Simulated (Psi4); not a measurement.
# BCl2F (SMILES FB(Cl)Cl) at HF/6-31G(d) (spherical functions, sweep point 4)

Aim: the energy change on altering one bond length of BCl2F at HF/6-31G* (spherical functions, sweep point 4), from 2 runs. The job is set up through a Python script.

The results are computed with Psi4 1.11.

### 1 The structure to begin with

BCl2F has 4 atoms, charge 0, and is taken as a singlet. SMILES: `FB(Cl)Cl`. The shape is that of a GFN2-xTB optimisation.

Bond lengths: B1–Cl2 1.712 Å, B1–Cl3 1.712 Å, B1–F4 1.323 Å. Angles: Cl2–B1–Cl3 123.6°, Cl2–B1–F4 118.2°, Cl3–B1–F4 118.2°.

### 2 The energy at HF/6-31G(d) (spherical functions, sweep point 4)

Input file job.py:

```python
import psi4

psi4.set_memory(1600000000)
psi4.set_num_threads(1)
psi4.set_output_file('psi4.out', False)

molecule = psi4.geometry("""
0 1
B     -0.07158283    -0.11944959    -0.00090707
Cl     3.15880950    -0.27710944     0.02598373
Cl    -1.72764431     2.65909032    -0.03210645
F     -1.35958236    -2.26253129     0.00702978
units au
symmetry c1
""")

psi4.set_options({
    'puream': True,
    'scf_type': 'pk',
})

E = psi4.energy("hf/6-31G*", molecule=molecule)
print('E =', round(E, 9))
for k, v in sorted(psi4.core.scalar_variables().items()):
    print(f'{k:45s} {v:18.10f}')
```

Command:

```console
python job.py
```

psi4.out, cut to the lines that bear on the results:

```text
[...]
  Running in c1 symmetry.
[...]
  Nuclear repulsion =  183.247378516844009
[...]
  Multiplicity = 1
[...]
  Nalpha       = 24
  Nbeta        = 24
[...]
    Number of basis functions: 64
[...]
   @RHF iter   1: -1043.17583898188741   -2.69418e-01   5.14011e-03 DIIS/ADIIS
[...]
   @RHF iter   8: -1043.22641952667595   -2.00491e-08   4.68933e-07 DIIS
[...]
    Orbital Energies [Eh]
    ---------------------
    Doubly Occupied:
       1A   -104.842281     2A   -104.842240     3A    -26.335281
       4A    -10.585070     5A    -10.585023     6A     -8.053232
       7A     -8.053190     8A     -8.050789     9A     -8.050747
      10A     -8.050336    11A     -8.050295    12A     -7.774106
      13A     -1.648599    14A     -1.170362    15A     -1.131092
      16A     -0.808876    17A     -0.728008    18A     -0.708652
      19A     -0.669117    20A     -0.569441    21A     -0.528911
      22A     -0.514459    23A     -0.488135    24A     -0.474516
[...]
  @RHF Final Energy: -1043.22641952667595
   => Energetics <=
    Nuclear Repulsion Energy =            183.2473785168440088
    One-Electron Energy =               -1807.5219991899436991
    Two-Electron Energy =                 581.0482011464237075
    Total Energy =                      -1043.2264195266759543
[...]
 Multipole Moments:
 ------------------------------------------------------------------------------------
     Multipole            Electronic (a.u.)      Nuclear  (a.u.)        Total (a.u.)
 ------------------------------------------------------------------------------------
 L = 1.  Multiply by 2.5417464519 to convert [e a0] to [Debye]
 Dipole X            :         -0.4300673            0.4839588            0.0538916
 Dipole Y            :         -0.7169205            0.8055345            0.0886140
 Dipole Z            :          0.0004368           -0.0018725           -0.0014357
 Magnitude           :                                                    0.1037246
[...]
```

On the terminal:

```text
E = -1043.226419527
CURRENT ENERGY                                  -1043.2264195267
CURRENT REFERENCE ENERGY                        -1043.2264195267
DD SOLVATION ENERGY                                 0.0000000000
HF KINETIC ENERGY                                1043.6003343220
HF POTENTIAL ENERGY                             -2086.8267538486
HF TOTAL ENERGY                                 -1043.2264195267
HF VIRIAL RATIO                                     1.9996417069
NUCLEAR REPULSION ENERGY                          183.2473785168
ONE-ELECTRON ENERGY                             -1807.5219991899
PCM POLARIZATION ENERGY                             0.0000000000
PE ENERGY                                           0.0000000000
SCF ITERATION ENERGY                            -1043.2264195267
SCF ITERATIONS                                      8.0000000000
SCF TOTAL ENERGY                                -1043.2264195267
TWO-ELECTRON ENERGY                               581.0482011464
```

Run time: 2.2 s. Hardware: 1 thread of Intel Xeon Platinum 8488C (Sapphire Rapids), shared host; peak memory 0.22 GiB.

### 3 The distorted shape, same level

Input file job.py:

```python
import psi4

psi4.set_memory('1600 MB')
psi4.set_num_threads(1)
psi4.set_output_file('run.log', False)

geom = psi4.geometry("""
0 1
B      0.25960491    -0.67511600     0.00533281
Cl     3.48999723    -0.83277585     0.03222361
Cl    -1.72764431     2.65909032    -0.03210645
F     -1.02839463    -2.81819770     0.01326966
units au
symmetry c1
""")

psi4.set_options({
    'basis': '6-31G*',
    'puream': True,
    'scf_type': 'pk',
})

e_tot, wfn = psi4.energy('hf', return_wfn=True)
print(f'hf energy: {e_tot:.10f} Eh')
```

Command:

```console
python job.py
```

run.log, cut to the lines that bear on the results:

```text
[...]
  Running in c1 symmetry.
[...]
  Nuclear repulsion =  170.913004375378364
[...]
  Multiplicity = 1
[...]
  Nalpha       = 24
  Nbeta        = 24
[...]
    Number of basis functions: 64
[...]
   @RHF iter   1: -1043.12398011118103   -5.89538e-01   5.75304e-03 DIIS/ADIIS
[...]
   @RHF iter   8: -1043.19693857669472   -4.08124e-08   7.26629e-07 DIIS
[...]
    Orbital Energies [Eh]
    ---------------------
    Doubly Occupied:
       1A   -104.866342     2A   -104.828125     3A    -26.363458
       4A    -10.608271     5A    -10.564731     6A     -8.076433
       7A     -8.073911     8A     -8.073435     9A     -8.032754
      10A     -8.030325    11A     -8.030111    12A     -7.819991
      13A     -1.671707    14A     -1.172194    15A     -1.080464
      16A     -0.830168    17A     -0.743906    18A     -0.728337
      19A     -0.661698    20A     -0.544017    21A     -0.530019
      22A     -0.503288    23A     -0.468822    24A     -0.464267
[...]
  @RHF Final Energy: -1043.19693857669472
   => Energetics <=
    Nuclear Repulsion Energy =            170.9130043753783639
    One-Electron Energy =               -1782.6861173653651349
    Two-Electron Energy =                 568.5761744132918238
    Total Energy =                      -1043.1969385766947198
[...]
 Multipole Moments:
 ------------------------------------------------------------------------------------
     Multipole            Electronic (a.u.)      Nuclear  (a.u.)        Total (a.u.)
 ------------------------------------------------------------------------------------
 L = 1.  Multiply by 2.5417464519 to convert [e a0] to [Debye]
 Dipole X            :          0.0312064            0.4158059            0.4470123
 Dipole Y            :         -1.3529152            0.9198814           -0.4330337
 Dipole Z            :          0.0083125           -0.0031566            0.0051559
 Magnitude           :                                                    0.6223863
[...]
```

The script printed:

```text
hf energy: -1043.1969385767 Eh
```

Wall time 2.5 s (1 thread of Intel Xeon Platinum 8488C (Sapphire Rapids), shared host); peak memory 0.22 GiB.

### 4 What came out

At HF/6-31G* (spherical functions, sweep point 4):

| quantity | value |
| --- | --- |
| first shape: total energy | -1043.22642 Eh |
| first shape: dipole moment | 0.26 D |
| first shape: HOMO energy | -12.91 eV |
| first shape: LUMO energy | 3.22 eV |
| first shape: HOMO–LUMO gap | 16.13 eV |
| distorted shape: total energy | -1043.19694 Eh |
| distorted shape: dipole moment | 1.58 D |
| distorted shape: HOMO energy | -12.63 eV |
| distorted shape: LUMO energy | 2.52 eV |
| distorted shape: HOMO–LUMO gap | 15.15 eV |
| energy change with the B1–Cl3 bond stretched from 1.712 to 2.054 Å | 0.802 eV |

In words: With the B1–Cl3 bond stretched from 1.712 to 2.054 Å the energy rises by 0.80 eV (77.4 kJ/mol). The first shape isn't relaxed at this level, so the change isn't measured from a minimum.
